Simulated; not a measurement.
# Sn3H: a trial structure relaxed, part 3 of 3

Aim: relax Sn3H from this start, AlF3 type (R-3c, No. 167), and see where it ends.

DFT PBE, scalar-relativistic, plane waves, PAW. Earlier steps stand in the parts before.

**4. Changing settings: ecutrho_ratio 12, occupations.method tetrahedron, mixing.algorithm msr1, mixing.beta 0.9, width left out**

input.yaml

```yaml
crystal:
  lattice:
    - [3.0621188909, 1.7679151659, 5.3612036173]
    - [-3.0621188909, 1.7679151659, 5.3612036173]
    - [0.0, -3.5358303319, 5.3612036172]
  atoms:
    - { symbol: Sn, position: [0.0668557239, 0.4331442761, 0.75] }
    - { symbol: Sn, position: [0.75, 0.0668557239, 0.4331442761] }
    - { symbol: Sn, position: [0.4331442761, 0.75, 0.0668557239] }
    - { symbol: Sn, position: [0.9331442761, 0.5668557239, 0.25] }
    - { symbol: Sn, position: [0.25, 0.9331442761, 0.5668557239] }
    - { symbol: Sn, position: [0.5668557239, 0.25, 0.9331442761] }
    - { symbol: H, position: [0.5, 0.5, 0.5] }
    - { symbol: H, position: [0.0, 0.0, 0.0] }
basis:
  ecutwfc: 420
  ecutrho_ratio: 12
kpoints:
  mp_grid: { grid: [6, 6, 6] }
hamiltonian:
  xc: pbe
scf:
  occupations: { method: tetrahedron }
  mixing: { algorithm: msr1, beta: 0.9 }
output:
  forces: true
  eigenvalues: true
  stress: true
```

On the command line:

```
dft run input.yaml --threads 1 --pin off --max-ram 2560MiB --backend cpu --events-out ev --progress --plain --runs-dir out
```

Standard output, cut to the lines that bear on the results:

```text
Warning: output.forces, output.stress, relax.cell or npt_langevin: where a Kohn–Sham band that disperses or a degenerate level is filled in part under the method tetrahedron, the forces or the stress that this run publishes need not agree with its energy (scf.occupations.method in the [...]
Warning: RAYON_NUM_THREADS=1 ignored (pool sized by the plan → 1); use --threads N
[...]
Pseudopotentials: kind: paw
Pseudopotential: Sn, paw, valence charge 14, recommended cutoff 420 eV (normal), Sn.paw
Pseudopotential: H, paw, valence charge 1, recommended cutoff 420 eV (normal), H.paw
[...]
  atom   2  Sn    -0.00137302     0.00237815     0.00000000
  atom   3  Sn    -0.00137302    -0.00237815    -0.00000000
  atom   4  Sn    -0.00274605     0.00000000    -0.00000000
  atom   5  Sn     0.00137302    -0.00237815    -0.00000000
  atom   6  Sn     0.00137302     0.00237815     0.00000000
  atom   7  H      0.00000000     0.00000000    -0.00000000
  atom   8  H      0.00000000     0.00000000    -0.00000000
[...]
--- Stress (GPa, compression-positive) ---
       -0.056280       0.000000       0.000000
        0.000000      -0.056280      -0.000000
        0.000000      -0.000000       0.231002
  P = ⅓ Tr σ = 0.0395 GPa (0.395 kbar)
--- Band table (eV; the first three rows and the last of 32) ---
[...]
```

Wall time 18 s (1 thread of Arm Neoverse V1, shared host); peak memory 0.82 GiB.

| run | ending | energy change | pressure (GPa) | gap (eV) | force (eV/Å) | cycles | time |
| --- | --- | --- | --- | --- | --- | --- | --- |
| step 3 | converged | 0 | 0.0 | 0.00 | 0.00 | - | 2.7 min |
| variant | converged | +0.6 meV/atom (σ→0) | 0.0 | 0.00 | 0.00 | 7 | 18 s |

Changing the numerical grids, smearing and mixing moves the energy by +0.6 meV/atom (σ→0 values).

**5. Results**

The summary covers parts 1 to 3. Changes of volume or cell count from the first structure of part 1.

Formation energies count from the elements, computed with the same settings in runs not shown here.

```
                          quantity                                                                        value
               cell (conventional)  a = 6.124 Å, b = 6.124 Å, c = 16.084 Å, α = 90.00°, β = 90.00°, γ = 120.00°
                       space group                                                               R-3c (No. 167)
                            volume                                                                21.77 Å³/atom
                   gap on the mesh                                                                 none (metal)
formation energy from the elements                                                               +0.301 eV/atom
```

In words: The space group stayed R-3c, and from the first guess the volume went from 22.75 to 21.77 Å³/atom. The formation energy of +0.30 eV/atom is positive, so the elements lie lower than this structure; another structure of the compound can lie lower.
